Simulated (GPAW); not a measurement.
Runs of GPAW 26.7.0 on NiMoIrPdW. The structure is trigonal, space group P3m1 (No. 156). The conventional cell has a = 2.761 Å, b = 2.761 Å, c = 11.341 Å, α = 90.00°, β = 90.00°, γ = 120.00°. Around Ni (site symmetry 3m) lie 3 W at 2.59 Å and 3 Pd at 2.68 Å and 6 Ni at 2.76 Å. Around Mo (site symmetry 3m) lie 3 Ir at 2.66 Å and 1 W at 2.66 Å and 6 Mo at 2.76 Å. Around Pd (site symmetry 3m) lie 3 Ni at 2.68 Å and 6 Pd at 2.76 Å and 3 Ir at 2.84 Å. Ir (site symmetry 3m) has 3 Mo at 2.66 Å and 6 Ir at 2.76 Å and 3 Pd at 2.84 Å as nearest neighbours. W (site symmetry 3m) has 3 Ni at 2.59 Å and 1 Mo at 2.66 Å and 6 W at 2.76 Å as nearest neighbours. The cell was built by a generator and needn't be a form met in nature.

| task | level | potentials or basis | spin | cell | k mesh | ranks | optimizer | fmax | max steps | target pressure | mesh quality | gap on the mesh (eV) | pressure (GPa) | moment (μB) | largest force (eV/Å) |
| --- | --- | --- | --- | --- | --- | --- | --- | --- | --- | --- | --- | --- | --- | --- | --- |
| single point | vdW-DF2 | GPAW PAW data sets (gpaw-data 1.2.1), pw | collinear, ferromagnetic start | as given | 6 × 6 × 2 | - | - | - | - | - | coarse | none | - | (b) | 0.62 |
| relaxation of cell and atoms | PBE | GPAW PAW data sets (gpaw-data 1.2.1), pw | collinear, ferromagnetic start | relaxed to 20 GPa | 8 × 8 × 2 | 8 | BFGS | 0.02 eV/Å | 60 | 20 GPa | not flagged | none | 20.0 | 0.00 | 0.01 |
| density of states | PBE | GPAW PAW data sets (gpaw-data 1.2.1), pw | collinear, ferromagnetic start | as given | 8 × 8 × 2 | 8 | - | - | - | - | not flagged | none | -0.1 | 0.00 | 0.29 |
| single point | LDA | the program's PAW data sets (release 1.2.1) made for this functional, pw | non-collinear, ferromagnetic start, SOC | as given | 5 × 5 × 1 | 8 | - | - | - | - | coarse | none | - | 0.00 | (c) |
| band structure | revPBE | the program's PAW data sets (release 1.2.1) made for this functional, pw | collinear, ferromagnetic start | as given | 8 × 8 × 2 | 8 | - | - | - | - | not flagged | - | 3.0 | 0.00 | 0.31 |
| electrostatic potential | PBE | GPAW PAW data sets (gpaw-data 1.2.1), pw | collinear, ferromagnetic start | as given | 8 × 8 × 2 | 8 | - | - | - | - | not flagged | none | -0.1 | 0.00 | 0.29 |
| band structure | BLYP | PAW data sets generated in the run's folder for this functional, pw | collinear, ferromagnetic start | as given | 8 × 8 × 2 | 8 | - | - | - | - | not flagged | - | (a) | 0.00 | 0.45 |
| band structure | RPBE | the program's PAW data sets (release 1.2.1) made for this functional, pw | collinear, ferromagnetic start | as given | 8 × 8 × 2 | 8 | - | - | - | - | not flagged | - | 4.2 | 0.00 | 0.33 |

Alike in all rows: cutoff (eV) 600; smearing fermi-dirac 0.05 eV.

Fill in the values left out.

(a) 10.0; (b) 0.46; (c) 0.54.

Caveats: some runs use coarse meshes; the stock nickel data set gives pressures a few GPa off other programs; spin-orbit coupling is left out, which moves the levels of the heavy elements (some runs); the PAW data sets were made with another functional, which shifts forces and pressure a little (some runs); each step starts from the last one's moments, so a moment once lost doesn't come back (some runs); the real-space grid changes only in steps as the cell moves (some runs); this program's spin-orbit splittings come out too wide for heavy elements (some runs).

A k mesh can miss the band edges, and rows without SOC leave out spin-orbit coupling on Ir, Mo, Pd, W.

A gap of «none» marks a metal or a gap under the smearing width.

Timing: 8 timed runs behind this (inputs of 5 atoms) took 63 s to 7.3 min of wall time each (median 1.9 min), on 1 to 8 threads or MPI ranks of various Arm Neoverse and Intel Xeon processors. Of these: revPBE band structure, 63 s on 8 MPI ranks; RPBE band structure, 64 s on 8 MPI ranks; BLYP band structure, 65 s on 8 MPI ranks; vdW-DF2 single point, 2.4 min on one thread; PBE cell relaxation, 4.1 min on 8 MPI ranks; LDA single point with spin-orbit coupling, 7.3 min on 8 MPI ranks. The times give a sense of scale, and aren't a controlled comparison. The hosts were shared, so the times are rough.
